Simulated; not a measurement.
**MnAl6: a trial structure relaxed**

Where does MnAl6 go from the start given, CaB6 type (Pm-3m, No. 221)?

Program: an electronic-structure code. Level of theory: DFT PBE, scalar-relativistic, plane waves, PAW. These are calculated values, not measurements.

### 1 Starting point

Symmetry: Pm-3m, No. 221, cubic system. The conventional cell has a = 4.732 Å, b = 4.732 Å, c = 4.732 Å, α = 90.00°, β = 90.00°, γ = 90.00°. Mn (site symmetry m-3m) has 24 Al at 3.48 Å as nearest neighbours. Al (site symmetry 4mm) has 5 Al at 1.89 to 2.01 Å as nearest neighbours.

Structure file:

```xyz
7
Lattice="4.7319 0.0000 0.0000 0.0000 4.7319 0.0000 0.0000 0.0000 4.7319" Properties=species:S:1:pos:R:3 pbc="T T T"
Mn    0.0000    0.0000    0.0000
Al    2.3660    2.3660    0.9464
Al    2.3660    2.3660    3.7856
Al    0.9464    2.3660    2.3660
Al    3.7856    2.3660    2.3660
Al    2.3660    0.9464    2.3660
Al    2.3660    3.7856    2.3660
```

### 2 Quick check of gap, pressure and forces

Contents of input.yaml:

```yaml
crystal:
  lattice:
    - [4.7319485693, 0.0, 0.0]
    - [0.0, 4.7319485693, 0.0]
    - [0.0, 0.0, 4.7319485693]
  atoms:
    - { symbol: Mn, position: [0.0, 0.0, 0.0], spin: 4.0 }
    - { symbol: Al, position: [0.5, 0.5, 0.2] }
    - { symbol: Al, position: [0.5, 0.5, 0.8] }
    - { symbol: Al, position: [0.2, 0.5, 0.5] }
    - { symbol: Al, position: [0.8, 0.5, 0.5] }
    - { symbol: Al, position: [0.5, 0.2, 0.5] }
    - { symbol: Al, position: [0.5, 0.8, 0.5] }
basis:
  ecutwfc: 420
kpoints:
  mp_grid: { grid: [4, 4, 4] }
hamiltonian:
  xc: pbe
scf:
  occupations: { method: gaussian, width: 0.1 }
  lower_state_search: "off"
output:
  forces: true
  stress: true
  eigenvalues: true
  populations: true
magnetization:
  spin_polarized: true
```

Command:

```
dft run input.yaml --threads 1 --pin off --max-ram 2560MiB --backend cpu --events-out ev --progress --plain --runs-dir out
```

The program printed (excerpt; [...] marks lines left out):

```text
[...]
SCF converged after 13 iterations
an eigenvalue changed by more than its tolerance at an iteration that met the thresholds in force, so the SCF went on 1 time: the last check found none over its tolerance
Magnetization: 4.3139 μB (18.6569 up, 14.3431 down)
Absolute magnetization: 4.8607 μB (∫|ρ↑−ρ↓|, with the PAW one-centre terms)
Spin contamination: 0.4606 ħ² per cell (⟨S²⟩ above its minimum at these occupations)
[...]
  atom   6  Al    -0.00000000    -8.04126734     0.00000000
  atom   7  Al     0.00000000     8.04126734     0.00000000
[...]
--- Stress (GPa, compression-positive) ---
      114.128602      -0.000000       0.000000
       -0.000000     114.128602      -0.000000
        0.000000       0.000000     114.128602
  P = ⅓ Tr σ = 114.1286 GPa (1141.286 kbar)
--- Band table (eV; the first three rows and the last of 20) ---
[... band rows left out ...]
[...]
--- Löwdin populations: 7 sites ---
  site symbol       q [e]    m [muB]
     0     Mn     13.9864     4.5734
     1     Al      3.0934    -0.0438
     2     Al      3.0934    -0.0438
     3     Al      3.0934    -0.0438
     4     Al      3.0934    -0.0438
     5     Al      3.0934    -0.0438
     6     Al      3.0934    -0.0438
  spilling = 0.013727 (of n_electrons = 33.000000)
```

Wall time 3 s (1 thread of Intel Xeon 6975P-C (Granite Rapids), shared host); peak memory 0.41 GiB.

Site by site:

| atom | moment in the atom's sphere (μB) | Löwdin electrons |
| --- | --- | --- |
| Mn1 | 4.52 | 13.99 |
| Al2 | -0.01 | 3.09 |
| Al3 | -0.01 | 3.09 |
| Al4 | -0.01 | 3.09 |
| Al5 | -0.01 | 3.09 |
| Al6 | -0.01 | 3.09 |
| Al7 | -0.01 | 3.09 |

The Löwdin counts miss 0.45 of the 33 electrons, which the atomic orbitals do not span, so they are no charges.

Read-out: pressure 114.1 GPa, largest force 8.04 eV/Å, gap on this mesh none (metal). Stress or forces are large, so a loose relaxation on a coarse mesh comes first.

### 3 Rough relaxation on the coarse mesh

Edit input.yaml of step 2 so:

```diff
@@ -6,3 +6,3 @@
   atoms:
-    - { symbol: Mn, position: [0.0, 0.0, 0.0], spin: 4.0 }
+    - { symbol: Mn, position: [0.0, 0.0, 0.0], spin: 4.97 }
     - { symbol: Al, position: [0.5, 0.5, 0.2] }
@@ -29 +29,6 @@
   spin_polarized: true
+relax:
+  adjacent_minimum: "off"
+  f_tol: 0.04
+  max_steps: 70
+  cell: { stress_tol: 0.4 }
```

Command:

```
dft run input.yaml --threads 1 --pin off --max-ram 2560MiB --backend cpu --events-out ev --progress --plain --runs-dir out
```

The program printed:

```text
Warning: RAYON_NUM_THREADS=1 ignored (pool sized by the plan → 1); use --threads N
Engine: dft, x86_64-unknown-linux-gnu
Pseudopotentials: kind: paw
Pseudopotential: Mn, paw, valence charge 15, recommended cutoff 420 eV (normal), Mn.paw
Pseudopotential: Al, paw, valence charge 3, recommended cutoff 420 eV (normal), Al.paw
Functional definition: PBE
  parameter kappa = 0.804
  parameter beta = 0.06672455060314922
  exchange = pbe_x(kappa = kappa, mu = beta*pi^2/3)
  correlation = pbe_c(beta = beta)
Crystal: 7 atoms, lattice volume = 105.955 Å³
Basis set: ecut = 420 eV, 2103 PW (Γ), exchange–correlation on 64×64×64 points (8 copies of the dense FFT grid, shifted against one another)
Bands: 26, of which v1, the nominal top of the filled ones, is band 17 counted from 1 (16 counted from 0)
Symmetry: 48 space group operations
Space group: Pm-3m (ITA 221), of the structure as read, at distance tolerance 4.7e-5 Å
Magnetic group: BNS 221.92 (UNI 1594), of the structure as read, at distance tolerance 4.7e-5 Å
k-points: 10 of 64
Non-local potential: Mn, projectors of the file, l = 0: 3, l = 1: 2, l = 2: 3, l = 3: 1
Non-local potential: Al, projectors of the file, l = 0: 2, l = 1: 2, l = 2: 1
PAW form: soft (Blöchl's): semilocal exchange-correlation on the pseudo side does not see the compensation charge
PAW one-centre angular grid: Mn, 590 points (default); XC on 64 Gauss nodes
PAW one-centre angular grid: Al, 110 points (default); XC on 64 Gauss nodes
Initial density: superposition of atomic densities (chi_scale 0.1, normalization cell)
Starting moments: Σ|m| = 4.97 μB on 1 of 7 sites
Initial wavefunctions: pseudopotential atomic-orbital guess
Functional: x = pbe(κ = 0.804, μ = 0.2195149727645171), c = pbe(β = 0.06672455060314922)
SCF iter   1: F=—  HF=-7102.103843 eV  |F-HF|=—  |Δ(HF+E_count)|=         —  Δρ=5.69e-2 (↑5.69e-2 ↓5.13e-2)  dr2=3.83e1  dr2_m=7.43e-2  M=4.969 μB ∫|m|=4.969 μB  β_m=0.30  ethr=3.10e-3  ⟨swp⟩=8.8  Hψ=3270  notcnv=0
preconditioner: auto → Resta (q_TF=auto, 2.246 Å⁻¹)  ε∞=6.3  [insulator: Δε(μ)=0.194 eV  Ē_g=7.856 eV  σ=0.100 eV  W_gap=0.79  n_scr=18 (ndim 8)  ℏωp=18.0 eV  f_vac=0.000  D(μ)=1.25/eV (n_scr^D=6)  ε∞_Penn≈6.3]
spin=Collinear: Resta preconditioning applied to the charge; magnetization (m = ρ↑ − ρ↓) channel mixes plain (no charge-response kernel on spin).
SCF iter   2: F=—  HF=-7094.668355 eV  |F-HF|=—  |Δ(HF+E_count)|=    7.44e0  Δρ=3.48e-2 (↑3.48e-2 ↓3.22e-2)  dr2=1.37e1  dr2_m=9.89e-3  M=4.965 μB ∫|m|=4.969 μB  β_m=0.30  ethr=3.10e-3  ⟨swp⟩=3.2  Hψ=1195  notcnv=0  defer=55
preconditioner: auto → Kerker (q_TF=auto, 2.246 Å⁻¹)  [metal: Δε(μ)=0.061 eV  Ē_g=7.333 eV  σ=0.100 eV  W_gap=0.32  n_scr=18 (ndim 8)  ℏωp=18.0 eV  f_vac=0.000  D(μ)=2.75/eV (n_scr^D=18)]
spin=Collinear: Kerker preconditioning applied to the charge; magnetization (m = ρ↑ − ρ↓) channel mixes plain (no charge-response kernel on spin).
SCF iter   3: F=—  HF=-7091.668701 eV  |F-HF|=—  |Δ(HF+E_count)|=    3.00e0  Δρ=5.99e-2 (↑9.14e-3 ↓5.99e-2)  dr2=6.55e0  dr2_m=7.34e-1  M=4.023 μB ∫|m|=4.115 μB  β_m=0.30  ethr=3.10e-3  ⟨swp⟩=3.5  Hψ=1162  notcnv=0  defer=59
SCF iter   4: F=—  HF=-7093.474194 eV  |F-HF|=—  |Δ(HF+E_count)|=    1.81e0  Δρ=5.61e-2 (↑5.61e-2 ↓2.57e-2)  dr2=1.30e1  dr2_m=3.59e-1  M=4.894 μB ∫|m|=4.902 μB  β_m=0.30  ethr=3.10e-3  ⟨swp⟩=3.6  Hψ=1286  notcnv=0  defer=48
SCF iter   5: F=—  HF=-7091.333726 eV  |F-HF|=—  |Δ(HF+E_count)|=    2.14e0  Δρ=1.79e-2 (↑1.79e-2 ↓6.16e-3)  dr2=7.13e-1  dr2_m=4.62e-2  M=4.761 μB ∫|m|=4.903 μB  β_m=0.30  ethr=3.10e-3  ⟨swp⟩=3.5  Hψ=1204  notcnv=0  defer=47
Mixer restart at iter 5: flushing history
spin-set hold released at iteration 5 (the charge has settled, or the pull on large starting moments outlasts its swing): the magnetisation degrees of freedom join the quasi-Newton model from the next iteration; the mixer history was flushed
SCF iter   6: F=—  HF=-7091.240589 eV  |F-HF|=—  |Δ(HF+E_count)|=   9.31e-2  Δρ=6.53e-3 (↑5.96e-3 ↓6.53e-3)  dr2=3.67e-2  dr2_m=3.08e-2  M=4.547 μB ∫|m|=4.780 μB  β_m=0.33  ethr=2.16e-3  ⟨swp⟩=2.4  Hψ=844  notcnv=0  defer=53
SCF iter   7: F=—  HF=-7091.245580 eV  |F-HF|=—  |Δ(HF+E_count)|=   4.99e-3  Δρ=5.09e-3 (↑4.36e-3 ↓5.09e-3)  dr2=1.85e-2  dr2_m=1.80e-2  M=4.490 μB ∫|m|=4.776 μB  β_m=0.36  ethr=1.11e-4  ⟨swp⟩=1.1  Hψ=478  notcnv=0  defer=54
SCF iter   8: F=—  HF=-7091.252258 eV  |F-HF|=—  |Δ(HF+E_count)|=   6.68e-3  Δρ=2.46e-3 (↑1.80e-3 ↓2.46e-3)  dr2=4.23e-3  dr2_m=3.59e-3  M=4.405 μB ∫|m|=4.800 μB  β_m=0.64  ethr=5.59e-5  ⟨swp⟩=1.1  Hψ=481  notcnv=0  defer=54
SCF iter   9: F=—  HF=-7091.254754 eV  |F-HF|=—  |Δ(HF+E_count)|=   2.50e-3  Δρ=5.07e-4 (↑2.60e-4 ↓5.07e-4)  dr2=5.85e-4  dr2_m=5.86e-5  M=4.340 μB ∫|m|=4.841 μB  β_m=0.82  ethr=1.28e-5  ⟨swp⟩=2.5  Hψ=742  notcnv=0  defer=54
SCF iter  10: F=—  HF=-7091.254864 eV  |F-HF|=—  |Δ(HF+E_count)|=   1.10e-4  Δρ=2.25e-4 (↑1.14e-4 ↓2.25e-4)  dr2=4.60e-5  dr2_m=2.22e-5  M=4.325 μB ∫|m|=4.851 μB  β_m=0.89  ethr=1.77e-6  ⟨swp⟩=2.1  Hψ=650  notcnv=0  defer=54
SCF iter  11: F=—  HF=-7091.254237 eV  |F-HF|=—  |Δ(HF+E_count)|=   6.26e-4  Δρ=4.95e-5 (↑3.93e-5 ↓4.95e-5)  dr2=4.91e-6  dr2_m=1.21e-6  M=4.317 μB ∫|m|=4.859 μB  β_m=0.94  ethr=1.39e-7  ⟨swp⟩=2.0  Hψ=748  notcnv=0  defer=54
SCF iter  12: F=—  HF=-7091.254240 eV  |F-HF|=—  |Δ(HF+E_count)|=   2.63e-6  Δρ=1.86e-5 (↑1.68e-5 ↓1.86e-5)  dr2=7.31e-7  dr2_m=1.62e-7  M=4.315 μB ∫|m|=4.862 μB  β_m=0.97  ethr=1.49e-8  ⟨swp⟩=2.0  Hψ=706  notcnv=0  defer=54
iter 13 did not close the SCF: its close was put off until two iterations running show no level that it waits for move by more than its bar (scf_convergence_deferred on its scf_iter line)
SCF iter  13: F=-7091.254240 eV  HF=-7091.254240 eV  |F-HF|=6.12e-9  |Δ(HF+E_count)|=   4.30e-7  Δρ=6.73e-6 (↑3.71e-6 ↓6.73e-6)  dr2=4.65e-8  dr2_m=1.97e-8  M=4.314 μB ∫|m|=4.863 μB  β_m=0.99  ethr=3.03e-10  ⟨swp⟩=10.1  Hψ=2929  notcnv=0
iter 14 did not close the SCF: its close was put off until two iterations running show no level that it waits for move by more than its bar (scf_convergence_deferred on its scf_iter line)
SCF iter  14: F=-7091.254240 eV  HF=-7091.254241 eV  |F-HF|=4.20e-9  |Δ(HF+E_count)|=   4.48e-8  Δρ=1.78e-6 (↑1.78e-6 ↓1.18e-6)  dr2=7.47e-9  dr2_m=3.14e-10  M=4.314 μB ∫|m|=4.864 μB  β_m=0.99  ethr=1.41e-10  ⟨swp⟩=2.1  Hψ=1603  notcnv=0
SCF iter  15: F=-7091.254241 eV  HF=-7091.254241 eV  |F-HF|=1.24e-10  |Δ(HF+E_count)|=  4.99e-10  Δρ=3.89e-7 (↑3.89e-7 ↓3.40e-7)  dr2=2.87e-10  dr2_m=9.16e-11  M=4.314 μB ∫|m|=4.864 μB  ethr=2.26e-11  ⟨swp⟩=1.4  Hψ=1363  notcnv=0
SCF 1 converged in 15 iterations: F = -7091.254241 eV  dr2 = 2.87e-10
relax step   1: F+E_penalty+E_count = -7091.25424050 eV  Δ(F+E_penalty+E_count) = +0.000e0 eV  max|allowed force component| = 8.041e0 eV/Å  Δτ_max = 0.0000 Å  P = +114.129 GPa  Ω = 105.955 Å³  (15 SCF iters, dr2 threshold 1.00e-7 eV, accepted)
[... from here on, the SCF cycles and remarks between the steps are left out ...]
relax step   2: F+E_penalty+E_count = -7101.24200195 eV  Δ(F+E_penalty+E_count) = -9.988e0 eV  max|allowed force component| = 1.616e0 eV/Å  Δτ_max = 0.0285 Å  P = +70.920 GPa  Ω = 122.215 Å³  energy of the carried Pulay correction = -6.163e-3 eV  (11 SCF iters, dr2 threshold 7.00e-7 eV, accepted)
relax step   3: F+E_penalty+E_count = -7107.54171993 eV  Δ(F+E_penalty+E_count) = -6.300e0 eV  max|allowed force component| = 1.251e0 eV/Å  Δτ_max = 0.0064 Å  P = +44.587 GPa  Ω = 140.157 Å³  energy of the carried Pulay correction = -1.203e-2 eV  (12 SCF iters, dr2 threshold 7.00e-7 eV, accepted)
relax step   4: F+E_penalty+E_count = -7111.74018137 eV  Δ(F+E_penalty+E_count) = -4.198e0 eV  max|allowed force component| = 2.562e-1 eV/Å  Δτ_max = 0.0025 Å  P = +25.567 GPa  Ω = 159.689 Å³  energy of the carried Pulay correction = -1.753e-2 eV  (10 SCF iters, dr2 threshold 7.00e-7 eV, accepted)
relax step   5: F+E_penalty+E_count = -7114.18006481 eV  Δ(F+E_penalty+E_count) = -2.440e0 eV  max|allowed force component| = 2.655e-2 eV/Å  Δτ_max = 0.0035 Å  P = +12.252 GPa  Ω = 180.941 Å³  energy of the carried Pulay correction = -2.269e-2 eV  (9 SCF iters, dr2 threshold 7.00e-7 eV, accepted)
relax step   6: F+E_penalty+E_count = -7115.18898801 eV  Δ(F+E_penalty+E_count) = -1.009e0 eV  max|allowed force component| = 3.217e-2 eV/Å  Δτ_max = 0.0052 Å  P = +2.421 GPa  Ω = 203.995 Å³  energy of the carried Pulay correction = -2.753e-2 eV  (11 SCF iters, dr2 threshold 7.00e-7 eV, accepted)
relax step   7: F+E_penalty+E_count = -7115.24081688 eV  Δ(F+E_penalty+E_count) = -5.183e-2 eV  max|allowed force component| = 2.247e-2 eV/Å  Δτ_max = 0.0018 Å  P = +0.156 GPa  Ω = 210.633 Å³  energy of the carried Pulay correction = -2.880e-2 eV  (8 SCF iters, dr2 threshold 7.00e-7 eV, accepted)
relax step   8: F+E_penalty+E_count = -7116.38127932 eV  Δ(F+E_penalty+E_count) = -1.140e0 eV  max|allowed force component| = 7.333e-3 eV/Å  Δτ_max = 0.0000 Å  P = +5.083 GPa  Ω = 210.633 Å³  stress off target by 5.08e0 GPa  SCF on the basis re-selected at this cell (its energy is not comparable with the rows above)  (10 SCF iters)
relax step   9: F+E_penalty+E_count = -7116.71669263 eV  Δ(F+E_penalty+E_count) = -3.354e-1 eV  max|allowed force component| = 8.317e-3 eV/Å  Δτ_max = 0.0039 Å  P = +2.013 GPa  Ω = 226.391 Å³  energy of the carried Pulay correction = -4.624e-3 eV  (11 SCF iters, dr2 threshold 7.00e-7 eV, accepted)
relax step  10: F+E_penalty+E_count = -7116.77295623 eV  Δ(F+E_penalty+E_count) = -5.626e-2 eV  max|allowed force component| = 6.638e-2 eV/Å  Δτ_max = 0.0071 Å  P = -0.791 GPa  Ω = 247.368 Å³  energy of the carried Pulay correction = -1.406e-2 eV  (11 SCF iters, dr2 threshold 7.00e-7 eV, accepted)
relax step  11: F+E_penalty+E_count = -7116.79423695 eV  Δ(F+E_penalty+E_count) = -2.128e-2 eV  max|allowed force component| = 1.619e-2 eV/Å  Δτ_max = 0.0033 Å  P = -0.060 GPa  Ω = 240.940 Å³  energy of the carried Pulay correction = -1.124e-2 eV  (8 SCF iters, dr2 threshold 7.00e-7 eV, accepted)
relax step  12: F+E_penalty+E_count = -7116.80486174 eV  Δ(F+E_penalty+E_count) = -1.062e-2 eV  max|allowed force component| = 1.795e-2 eV/Å  Δτ_max = 0.0000 Å  P = -0.045 GPa  Ω = 240.940 Å³  stress off target by 4.46e-2 GPa  SCF on the basis re-selected at this cell (its energy is not comparable with the rows above)  (6 SCF iters)
basis re-selected at this cell: Δ(F+E_penalty+E_count) = -1.062e-2 eV, ΔP = +0.015 GPa vs the last step (what re-selecting the basis moved, of the pressure what is left beyond the Pulay correction that the steps carried, after the strain that the cell walked since its last selection, with what the two solves' SCF thresholds leave and, on support functions, any second-order correction that the steps lacked; it is no measure of the basis error at this ecutwfc). The dense FFT grid was sized anew with the basis: this SCF ran on 45×45×45 points, the steps before it on 40×40×40, so part of this shift can come from that change (see relax.cell in the input reference). This SCF's stress stands 4.46e-2 GPa from its target on what of the cell is left free (relax.cell.stress_tol is 4.00e-1 GPa) and its largest allowed force component is 1.79e-2 eV/Å (relax.f_tol is 4.00e-2 eV/Å): within both
SCF converged after 6 iterations
Magnetization: 5.7973 μB (19.3986 up, 13.6014 down)
Absolute magnetization: 5.7982 μB (∫|ρ↑−ρ↓|, with the PAW one-centre terms)
Spin contamination: 0.2181 ħ² per cell (⟨S²⟩ above its minimum at these occupations)
Per-site moments (μB) at R_I (Å): [(5.427706942021957, 1.885287431912081), (0.019659813237197996, 1.0199074025172876), (0.01965981323719812, 1.0199074025172876), (0.019659813237198457, 1.0199074025172872), (0.0196598132371984, 1.0199074025172872), (0.019659813237198207, 1.0199074025172876), (0.019659813237198013, 1.0199074025172876)]
Free energy (F): -7116.804862 eV
Harris-Foulkes:  -7116.804862 eV  (|F-HF|=8.59e-9)
Internal energy: -7116.765462 eV  (E = F + TS)
E sigma→0 (E₀):  -7116.785162 eV
Entropy (-TS):   -0.039400 eV (-5.629 meV/atom)
Fermi energy:    1.881816 eV
--- Per-component energies (eV) ---
  E_band       = -474.517509
  E_kinetic    = 417.883511
  E_local      = -3516.235236  (includes V_loc(G=0)·N_el)
  E_nonlocal   = 320.619978
  E_hartree    = 1467.728237
  E_xc         = -336.817911
  E_vxc        = -298.511963  (∫ρ·V_xc dr)
  E_paw        = -4113.060605  (= ΣΔE_a)
  E_vpaw       = -333.730880  (= ΣTr[D̂ρ^β])
  E_aug_tail   = -0.000023  (compensation charges beyond the density's cutoff)
  E_ewald      = -1356.883413
  E_smearing   = -0.039400  (= −TS)
  E_closure    = 0.000000  (closes the sum)
  Σ components = -7116.804862   (vs F -7116.804862, Δ=0.00e0)
--- Forces (eV/Å), atoms counted from 1 ---
  atom   1  Mn    -0.00000000     0.00000000     0.00000000
  atom   2  Al     0.00000000     0.00000000    -0.01794580
  atom   3  Al    -0.00000000    -0.00000000     0.01794580
  atom   4  Al    -0.01794580    -0.00000000    -0.00000000
  atom   5  Al     0.01794580     0.00000000     0.00000000
  atom   6  Al     0.00000000    -0.01794580    -0.00000000
  atom   7  Al    -0.00000000     0.01794580     0.00000000
  max |Σ_I F_I| component: 1.10e-17 eV/Å
--- Stress (GPa, compression-positive) ---
       -0.044620       0.000000      -0.000000
        0.000000      -0.044620       0.000000
       -0.000000       0.000000      -0.044620
  P = ⅓ Tr σ = -0.0446 GPa (-0.446 kbar)
--- Band table (eV; the first three rows and the last of 20) ---
  k-point 0 ↑: bands = ["-81.2090", "-49.9518", "-49.9518", "-49.9518", "-6.4199", "-2.2272", "-2.2272", "-2.1394", "-2.1394", "-2.1394", "-1.8917", "-1.8917", "-1.8917", "-1.7056", "-1.7056", "-1.1368", "0.9087", "2.4435", "2.4435", "2.4435", "3.8384", "3.8384", "3.8384", "3.9127", "3.9127", "3.9127"]
[... 2 lines left out ...]
  k-point 9 ↓: bands = ["-76.2407", "-45.0613", "-45.0613", "-45.0613", "-5.6920", "-3.3688", "-3.3688", "-3.3688", "0.4989", "0.4989", "0.4989", "1.9130", "1.9152", "1.9152", "1.9152", "2.2245", "2.2245", "2.2245", "2.3320", "2.3320", "4.1714", "4.1714", "4.1908", "6.1554", "6.1554", "6.1554"]
--- Relaxed structure (10 steps of the walk, 10 accepted, 2 SCFs on fresh bases) ---
  F+E_penalty+E_count = -7116.80486174 eV   max|allowed force component| = 1.795e-2 eV/Å   (the final SCF, on the basis selected at the relaxed cell)
  cell:  # Å, volume = 240.9401 Å³
    - [6.222568880437449, 5.561122714418144e-33, -1.925929944387236e-33]
    - [7.615447988431196e-33, 6.222568880437448, -1.0271626370065257e-33]
    - [2.6321042573292222e-33, -8.345696425678021e-34, 6.222568880437448]
  atoms:
    - { symbol: Mn, position: [3.8623731090797724e-19, 3.927837060081076e-20, -2.356702236048671e-19] }
    - { symbol: Al, position: [0.5, 0.49999999999999994, 0.1986721916212428] }
    - { symbol: Al, position: [0.5, 0.49999999999999994, 0.8013278083787571] }
    - { symbol: Al, position: [0.1986721916212428, 0.49999999999999994, 0.49999999999999994] }
    - { symbol: Al, position: [0.8013278083787572, 0.49999999999999994, 0.49999999999999994] }
    - { symbol: Al, position: [0.5, 0.1986721916212428, 0.49999999999999994] }
    - { symbol: Al, position: [0.5, 0.8013278083787571, 0.49999999999999994] }
--- Löwdin populations: 7 sites ---
  site symbol       q [e]    m [muB]
     0     Mn     14.2582     5.5320
     1     Al      3.0911     0.0400
     2     Al      3.0911     0.0400
     3     Al      3.0911     0.0400
     4     Al      3.0911     0.0400
     5     Al      3.0911     0.0400
     6     Al      3.0911     0.0400
  spilling = 0.005923 (of n_electrons = 33.000000)
```

Run time: 43 s. Hardware: 1 thread of Intel Xeon 6975P-C (Granite Rapids), shared host; peak memory 0.57 GiB.

Relaxation path:

```
step  energy from step 1 (eV/cell)  largest force component (eV/Å)  pressure (GPa)  volume (Å³)
   1                        0.0000                          8.0413          114.13       105.95
   2                       -9.9878                          1.6163           70.92       122.21
   3                      -16.2875                          1.2509           44.59       140.16
   4                      -20.4859                          0.2562           25.57       159.69
   5                      -22.9258                          0.0265           12.25       180.94
   6                      -23.9347                          0.0322            2.42       204.00
   7                      -23.9866                          0.0225            0.16       210.63
   8                      -25.1270                          0.0073            5.08       210.63
   9                      -25.4625                          0.0083            2.01       226.39
  10                      -25.5187                          0.0664           -0.79       247.37
  11                      -25.5400                          0.0162           -0.06       240.94
  12                      -25.5506                          0.0179           -0.04       240.94
```

Step 1 is the start. Steps 8, 12 each repeat the geometry before them on a plane-wave basis chosen anew, so the energy can jump there without any move.

|  | before | after | change |
| --- | --- | --- | --- |
| a (Å) | 4.732 | 6.223 | +31.5 % |
| b (Å) | 4.732 | 6.223 | +31.5 % |
| c (Å) | 4.732 | 6.223 | +31.5 % |
| volume (Å³/atom) | 15.14 | 34.42 | +127.4 % |
| shortest distance (Å) | 1.893 | 2.473 | +30.6 % |
| space group (0.01 Å) | Pm-3m | Pm-3m | same |

Forces and stress were held to the start's 48 operations: a distortion of lower symmetry was not tested.

Per atom:

| atom | moment in the atom's sphere (μB) | Löwdin electrons |
| --- | --- | --- |
| Mn1 | 5.43 | 14.26 |
| Al2 | 0.02 | 3.09 |
| Al3 | 0.02 | 3.09 |
| Al4 | 0.02 | 3.09 |
| Al5 | 0.02 | 3.09 |
| Al6 | 0.02 | 3.09 |
| Al7 | 0.02 | 3.09 |

The Löwdin counts miss 0.20 of the 33 electrons, which the atomic orbitals do not span, so they are no charges.

[end of part 1 of 3]
